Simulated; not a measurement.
# An Al vacancy in zincblende AlP, 63 atoms, charge −3, part 2 of 2

PAW. Earlier steps stand in the parts before.

## 4. The band

in.yaml reads:

```yaml
crystal:
  lattice:
    - [10.940000, 0.000000, 0.000000]
    - [0.000000, 10.940000, 0.000000]
    - [0.000000, 0.000000, 10.940000]
  atoms:
    - { symbol: Al, position: [0.000131, 0.999677, 0.000033] }
    - { symbol: Al, position: [0.999681, 0.999277, 0.500606] }
    - { symbol: Al, position: [0.999579, 0.500222, 0.999656] }
    - { symbol: Al, position: [0.000011, 0.499520, 0.499915] }
    - { symbol: Al, position: [0.500624, 0.999288, 0.999534] }
    - { symbol: Al, position: [0.500114, 0.999530, 0.499957] }
    - { symbol: Al, position: [0.499912, 0.499542, 0.999914] }
    - { symbol: Al, position: [0.251750, 0.251427, 0.001062] }
    - { symbol: Al, position: [0.257071, 0.256740, 0.508079] }
    - { symbol: Al, position: [0.250944, 0.748614, 0.999632] }
    - { symbol: Al, position: [0.255447, 0.744125, 0.493102] }
    - { symbol: Al, position: [0.749096, 0.250711, 0.999699] }
    - { symbol: Al, position: [0.744703, 0.255034, 0.493032] }
    - { symbol: Al, position: [0.748447, 0.747985, 0.999215] }
    - { symbol: Al, position: [0.742152, 0.741472, 0.506200] }
    - { symbol: Al, position: [0.251833, 0.000757, 0.251779] }
    - { symbol: Al, position: [0.251023, 0.999238, 0.748959] }
    - { symbol: Al, position: [0.256912, 0.507812, 0.256760] }
    - { symbol: Al, position: [0.255354, 0.492690, 0.744708] }
    - { symbol: Al, position: [0.748982, 0.999197, 0.250884] }
    - { symbol: Al, position: [0.748531, 0.998912, 0.748478] }
    - { symbol: Al, position: [0.744454, 0.492783, 0.255312] }
    - { symbol: Al, position: [0.742010, 0.505832, 0.741973] }
    - { symbol: Al, position: [0.001108, 0.251244, 0.251787] }
    - { symbol: Al, position: [0.999732, 0.250473, 0.748904] }
    - { symbol: Al, position: [0.999747, 0.748719, 0.251000] }
    - { symbol: Al, position: [0.999337, 0.748039, 0.748322] }
    - { symbol: Al, position: [0.508185, 0.256420, 0.256882] }
    - { symbol: Al, position: [0.493181, 0.254866, 0.744543] }
    - { symbol: Al, position: [0.493061, 0.744360, 0.255303] }
    - { symbol: Al, position: [0.506331, 0.741631, 0.741988] }
    - { symbol: P, position: [0.125604, 0.125156, 0.125546] }
    - { symbol: P, position: [0.125543, 0.125053, 0.624274] }
    - { symbol: P, position: [0.125361, 0.624011, 0.125323] }
    - { symbol: P, position: [0.126983, 0.624299, 0.624692] }
    - { symbol: P, position: [0.624407, 0.124972, 0.125292] }
    - { symbol: P, position: [0.624835, 0.126525, 0.624689] }
    - { symbol: P, position: [0.624718, 0.624395, 0.126859] }
    - { symbol: P, position: [0.611142, 0.610741, 0.611088] }
    - { symbol: P, position: [0.376102, 0.375670, 0.128040] }
    - { symbol: P, position: [0.385736, 0.385372, 0.617182] }
    - { symbol: P, position: [0.375603, 0.875090, 0.125088] }
    - { symbol: P, position: [0.375193, 0.872767, 0.624576] }
    - { symbol: P, position: [0.875433, 0.375261, 0.125254] }
    - { symbol: P, position: [0.873256, 0.374723, 0.624598] }
    - { symbol: P, position: [0.874520, 0.874060, 0.124648] }
    - { symbol: P, position: [0.873412, 0.873008, 0.623275] }
    - { symbol: P, position: [0.376192, 0.127663, 0.376144] }
    - { symbol: P, position: [0.375586, 0.124751, 0.875345] }
    - { symbol: P, position: [0.385745, 0.616635, 0.385561] }
    - { symbol: P, position: [0.375158, 0.624263, 0.873183] }
    - { symbol: P, position: [0.875390, 0.124681, 0.375532] }
    - { symbol: P, position: [0.874559, 0.124377, 0.874512] }
    - { symbol: P, position: [0.873258, 0.624177, 0.375081] }
    - { symbol: P, position: [0.873410, 0.622877, 0.873332] }
    - { symbol: P, position: [0.128130, 0.375689, 0.375976] }
    - { symbol: P, position: [0.125062, 0.375204, 0.875401] }
    - { symbol: P, position: [0.125255, 0.875003, 0.375627] }
    - { symbol: P, position: [0.124712, 0.874096, 0.874403] }
    - { symbol: P, position: [0.617023, 0.385257, 0.385662] }
    - { symbol: P, position: [0.624632, 0.374733, 0.873161] }
    - { symbol: P, position: [0.624671, 0.872737, 0.375118] }
    - { symbol: P, position: [0.623326, 0.873007, 0.873361] }
  symmetry: { detect: false }
kpoints:
  mp_grid: { grid: [1, 1, 1], shift: [0.25, 0.25, 0.25] }
hamiltonian:
  xc: pbesol
total_charge: -3
scf:
  occupations: { method: fermi_dirac, width: 0.01 }
neb:
  images: 5
  f_tol: 0.06
  max_iterations: 90
  relax_end_points: true
  final_atoms:
    - { symbol: Al, position: [0.000131, 0.999677, 0.000033] }
    - { symbol: Al, position: [0.999681, 0.999277, 0.500606] }
    - { symbol: Al, position: [0.999579, 0.500222, 0.999656] }
    - { symbol: Al, position: [0.000011, 0.499520, 0.499915] }
    - { symbol: Al, position: [0.500624, 0.999288, 0.999534] }
    - { symbol: Al, position: [0.500114, 0.999530, 0.499957] }
    - { symbol: Al, position: [0.499912, 0.499542, 0.999914] }
    - { symbol: Al, position: [0.251750, 0.251427, 0.001062] }
    - { symbol: Al, position: [0.257071, 0.256740, 0.508079] }
    - { symbol: Al, position: [0.250944, 0.748614, 0.999632] }
    - { symbol: Al, position: [0.255447, 0.744125, 0.493102] }
    - { symbol: Al, position: [0.749096, 0.250711, 0.999699] }
    - { symbol: Al, position: [0.744703, 0.255034, 0.493032] }
    - { symbol: Al, position: [0.748447, 0.747985, 0.999215] }
    - { symbol: Al, position: [0.742152, 0.741472, 0.506200] }
    - { symbol: Al, position: [0.251833, 0.000757, 0.251779] }
    - { symbol: Al, position: [0.251023, 0.999238, 0.748959] }
    - { symbol: Al, position: [0.256912, 0.507812, 0.256760] }
    - { symbol: Al, position: [0.255354, 0.492690, 0.744708] }
    - { symbol: Al, position: [0.748982, 0.999197, 0.250884] }
    - { symbol: Al, position: [0.748531, 0.998912, 0.748478] }
    - { symbol: Al, position: [0.744454, 0.492783, 0.255312] }
    - { symbol: Al, position: [0.742010, 0.505832, 0.741973] }
    - { symbol: Al, position: [0.001108, 0.251244, 0.251787] }
    - { symbol: Al, position: [0.999732, 0.250473, 0.748904] }
    - { symbol: Al, position: [0.999747, 0.748719, 0.251000] }
    - { symbol: Al, position: [0.999337, 0.748039, 0.748322] }
    - { symbol: Al, position: [0.508185, 0.256420, 0.256882] }
    - { symbol: Al, position: [0.493181, 0.254866, 0.744543] }
    - { symbol: Al, position: [0.493061, 0.744360, 0.255303] }
    - { symbol: Al, position: [0.500000, 0.500000, 0.500000] }
    - { symbol: P, position: [0.125604, 0.125156, 0.125546] }
    - { symbol: P, position: [0.125543, 0.125053, 0.624274] }
    - { symbol: P, position: [0.125361, 0.624011, 0.125323] }
    - { symbol: P, position: [0.126983, 0.624299, 0.624692] }
    - { symbol: P, position: [0.624407, 0.124972, 0.125292] }
    - { symbol: P, position: [0.624835, 0.126525, 0.624689] }
    - { symbol: P, position: [0.624718, 0.624395, 0.126859] }
    - { symbol: P, position: [0.611142, 0.610741, 0.611088] }
    - { symbol: P, position: [0.376102, 0.375670, 0.128040] }
    - { symbol: P, position: [0.385736, 0.385372, 0.617182] }
    - { symbol: P, position: [0.375603, 0.875090, 0.125088] }
    - { symbol: P, position: [0.375193, 0.872767, 0.624576] }
    - { symbol: P, position: [0.875433, 0.375261, 0.125254] }
    - { symbol: P, position: [0.873256, 0.374723, 0.624598] }
    - { symbol: P, position: [0.874520, 0.874060, 0.124648] }
    - { symbol: P, position: [0.873412, 0.873008, 0.623275] }
    - { symbol: P, position: [0.376192, 0.127663, 0.376144] }
    - { symbol: P, position: [0.375586, 0.124751, 0.875345] }
    - { symbol: P, position: [0.385745, 0.616635, 0.385561] }
    - { symbol: P, position: [0.375158, 0.624263, 0.873183] }
    - { symbol: P, position: [0.875390, 0.124681, 0.375532] }
    - { symbol: P, position: [0.874559, 0.124377, 0.874512] }
    - { symbol: P, position: [0.873258, 0.624177, 0.375081] }
    - { symbol: P, position: [0.873410, 0.622877, 0.873332] }
    - { symbol: P, position: [0.128130, 0.375689, 0.375976] }
    - { symbol: P, position: [0.125062, 0.375204, 0.875401] }
    - { symbol: P, position: [0.125255, 0.875003, 0.375627] }
    - { symbol: P, position: [0.124712, 0.874096, 0.874403] }
    - { symbol: P, position: [0.617023, 0.385257, 0.385662] }
    - { symbol: P, position: [0.624632, 0.374733, 0.873161] }
    - { symbol: P, position: [0.624671, 0.872737, 0.375118] }
    - { symbol: P, position: [0.623326, 0.873007, 0.873361] }
```

Command:

```console
$ dft run in.yaml --threads 8 --pin off --max-ram 118750MiB --runs-dir r --events-out ev --progress --plain --backend cuda --devices 0, --max-vram 170GiB
```

From the report of the run (the log itself wasn't saved):

| item | value |
| --- | --- |
| plane waves | 25677 |
| k points | 1 |
| bands | 191 |
| electrons | 256 |
| SCF iterations of the last step | 6 |
| free energy (eV) | -39956.7314 |
| E at zero smearing (eV) | -39956.7314 |
| Fermi energy (eV) | 5.980 |
| largest force (eV/Å) | 0.026 on atom 61 |

Run time: 25 s. Hardware: 1 × NVIDIA GB200 with 8 threads of Arm Neoverse-V2, shared host; peak host memory 2.3 GiB.

The converged band, image by image:

| image | path (Å) | energy (eV) | Al31: x | y | z (Å) |
| --- | --- | --- | --- | --- | --- |
| 0 | 0.00 | 0.000 | 5.539 | 8.114 | 8.117 |
| 1 | 0.74 | 0.406 | 5.349 | 7.800 | 7.804 |
| 2 | 1.48 | 1.291 | 5.033 | 7.361 | 7.365 |
| 3 | 2.22 | 1.488 | 4.836 | 6.931 | 6.935 |
| 4 | 3.06 | 1.393 | 5.006 | 6.433 | 6.437 |
| 5 | 3.90 | 0.513 | 5.357 | 5.922 | 5.926 |
| 6 | 4.74 | 0.000 | 5.559 | 5.541 | 5.545 |

At the highest image the nearest atoms to Al31 are P39 at 2.26 Å, P43 at 2.56 Å, P51 at 2.56 Å, P50 at 2.71 Å, P41 at 2.71 Å.

The barrier read from these images is 1.49 eV, at the single k point (¼, ¼, ¼) in a cell of 63 atoms.

## 5. Single point with HSE06

in.yaml reads:

```yaml
crystal:
  lattice:
    - [10.940000, 0.000000, 0.000000]
    - [0.000000, 10.940000, 0.000000]
    - [0.000000, 0.000000, 10.940000]
  atoms:
    - { symbol: Al, position: [0.000093, 0.998404, 0.998762] }
    - { symbol: Al, position: [0.001038, 0.006264, 0.502208] }
    - { symbol: Al, position: [0.001038, 0.501851, 0.006621] }
    - { symbol: Al, position: [0.998805, 0.498901, 0.499258] }
    - { symbol: Al, position: [0.510513, 0.993817, 0.994173] }
    - { symbol: Al, position: [0.498628, 0.993340, 0.501564] }
    - { symbol: Al, position: [0.498628, 0.501208, 0.993696] }
    - { symbol: Al, position: [0.253478, 0.248951, 0.001705] }
    - { symbol: Al, position: [0.261289, 0.259909, 0.504376] }
    - { symbol: Al, position: [0.259402, 0.747764, 0.991272] }
    - { symbol: Al, position: [0.238570, 0.758025, 0.489419] }
    - { symbol: Al, position: [0.753061, 0.247796, 0.000664] }
    - { symbol: Al, position: [0.740369, 0.255843, 0.494319] }
    - { symbol: Al, position: [0.739041, 0.754108, 0.991319] }
    - { symbol: Al, position: [0.755429, 0.749398, 0.498236] }
    - { symbol: Al, position: [0.253478, 0.001348, 0.249307] }
    - { symbol: Al, position: [0.259402, 0.990915, 0.748120] }
    - { symbol: Al, position: [0.261289, 0.504020, 0.260266] }
    - { symbol: Al, position: [0.238570, 0.489062, 0.758381] }
    - { symbol: Al, position: [0.753061, 0.000307, 0.248153] }
    - { symbol: Al, position: [0.739041, 0.990962, 0.754465] }
    - { symbol: Al, position: [0.740369, 0.493963, 0.256200] }
    - { symbol: Al, position: [0.755430, 0.497879, 0.749754] }
    - { symbol: Al, position: [0.001349, 0.250978, 0.251335] }
    - { symbol: Al, position: [0.001186, 0.241527, 0.748178] }
    - { symbol: Al, position: [0.001186, 0.747821, 0.241883] }
    - { symbol: Al, position: [0.998461, 0.749033, 0.749389] }
    - { symbol: Al, position: [0.511546, 0.255985, 0.256342] }
    - { symbol: Al, position: [0.496974, 0.255952, 0.747174] }
    - { symbol: Al, position: [0.496974, 0.746818, 0.256309] }
    - { symbol: Al, position: [0.442066, 0.633576, 0.633934] }
    - { symbol: P, position: [0.125577, 0.124506, 0.124862] }
    - { symbol: P, position: [0.136982, 0.124532, 0.624733] }
    - { symbol: P, position: [0.136982, 0.624376, 0.124888] }
    - { symbol: P, position: [0.124206, 0.624221, 0.624578] }
    - { symbol: P, position: [0.625943, 0.124518, 0.124875] }
    - { symbol: P, position: [0.622232, 0.124517, 0.624979] }
    - { symbol: P, position: [0.622232, 0.624623, 0.124874] }
    - { symbol: P, position: [0.648396, 0.626174, 0.626531] }
    - { symbol: P, position: [0.379164, 0.375664, 0.127103] }
    - { symbol: P, position: [0.379007, 0.394008, 0.628719] }
    - { symbol: P, position: [0.378770, 0.874647, 0.124017] }
    - { symbol: P, position: [0.376309, 0.857996, 0.620794] }
    - { symbol: P, position: [0.873960, 0.376224, 0.128667] }
    - { symbol: P, position: [0.877769, 0.368229, 0.624249] }
    - { symbol: P, position: [0.872789, 0.871669, 0.119814] }
    - { symbol: P, position: [0.877047, 0.879081, 0.625030] }
    - { symbol: P, position: [0.379164, 0.126746, 0.376020] }
    - { symbol: P, position: [0.378770, 0.123661, 0.875003] }
    - { symbol: P, position: [0.379007, 0.628362, 0.394365] }
    - { symbol: P, position: [0.376308, 0.620437, 0.858353] }
    - { symbol: P, position: [0.873960, 0.128310, 0.376581] }
    - { symbol: P, position: [0.872789, 0.119457, 0.872026] }
    - { symbol: P, position: [0.877769, 0.623893, 0.368585] }
    - { symbol: P, position: [0.877048, 0.624674, 0.879437] }
    - { symbol: P, position: [0.128761, 0.375698, 0.376054] }
    - { symbol: P, position: [0.115633, 0.366911, 0.882364] }
    - { symbol: P, position: [0.115633, 0.882007, 0.367268] }
    - { symbol: P, position: [0.126954, 0.873665, 0.874021] }
    - { symbol: P, position: [0.611846, 0.388674, 0.389030] }
    - { symbol: P, position: [0.628561, 0.373321, 0.875301] }
    - { symbol: P, position: [0.628561, 0.874944, 0.373678] }
    - { symbol: P, position: [0.608338, 0.860107, 0.860464] }
  symmetry: { detect: false }
kpoints:
  mp_grid: { grid: [1, 1, 1], shift: [0.25, 0.25, 0.25] }
hamiltonian:
  xc: hse06
total_charge: -3
scf:
  occupations: { method: fermi_dirac, width: 0.01 }
output:
  forces: true
  eigenvalues: true
  populations: true
  charged_corrections: { epsilon: 9.8 }
  eigenstates: { kpoints: [[0.25, 0.25, 0.25]], e_range: [-6.0, 6.0], localisation: true }
```

Command:

```console
$ dft run in.yaml --threads 8 --pin off --max-ram 118750MiB --runs-dir r --events-out ev --progress --plain --backend cuda --devices 0, --max-vram 170GiB
```

Only the run's report was kept, not its log:

| item | value |
| --- | --- |
| plane waves | 25677 |
| k points | 1 |
| bands | 191 |
| electrons | 256 |
| SCF iterations | 18 |
| outer exchange loops | 2 |
| free energy (eV) | -40893.4188 |
| E at zero smearing (eV) | -40893.4188 |
| Fermi energy (eV) | 6.032 |
| largest force (eV/Å) | 0.270 on atom 63 |
| monopole term (eV) | 1.715 |

It took 10 s on 1 × NVIDIA GB200 with 8 threads of Arm Neoverse-V2, shared host; peak host memory 3.2 GiB.

Top filled level 5.255 eV, lowest empty level 6.809 eV: 1.55 eV apart at the single k point (¼, ¼, ¼). This point lies off Γ, so the spacing can exceed the gap by much.

Frontier states and how far they spread:

| level (eV) | spin | filling | atoms sharing it | main element | its share | largest atom |
| --- | --- | --- | --- | --- | --- | --- |
| 0.00 | both | 2.00 | 3.6 | P | 0.79 | P39 (0.52) |
| 1.55 | both | 0.00 | 33.2 | Al | 0.58 | Al31 (0.12) |
| 1.89 | both | 0.00 | 57.2 | Al | 0.59 | – |
| 1.91 | both | 0.00 | 58.1 | Al | 0.59 | – |

## 6. Summary of results

The summary covers parts 1 to 2.

```
                   level         time  top filled to lowest empty (eV)
      PBEsol, relaxation  2.7 s (GPU)                             1.41
                   HSE06  9.7 s (GPU)                             2.18
HSE06, at the band's top   10 s (GPU)                             1.55
```

| quantity | value |
| --- | --- |
| relaxation | 4 recorded steps, 1.09 eV gained |
| largest shift | 0.27 Å (P39) |
| barrier forwards, backwards | 1.49, 1.49 eV |
| jump | Al by 3.64 Å |
| band iterations | 15 |
| top less start by HSE06 | 1.71 eV |

**In words.** Relaxation gains 1.09 eV, with shifts up to 0.27 Å (P39). Part of this undoes the random shake of the start. The PBEsol barrier is 1.49 eV forwards and 1.49 eV back, about 58 times kT at 300 K, without charge corrections. The cell's size and k points aren't converged for it. The top is a first-order saddle. On the same two geometries HSE06 gives 1.71 eV. At the same k points, PBEsol gives a spacing 0.77 eV smaller than the 2.18 eV of HSE06. In a defect cell this spacing can involve defect levels, so it need not be the gap.
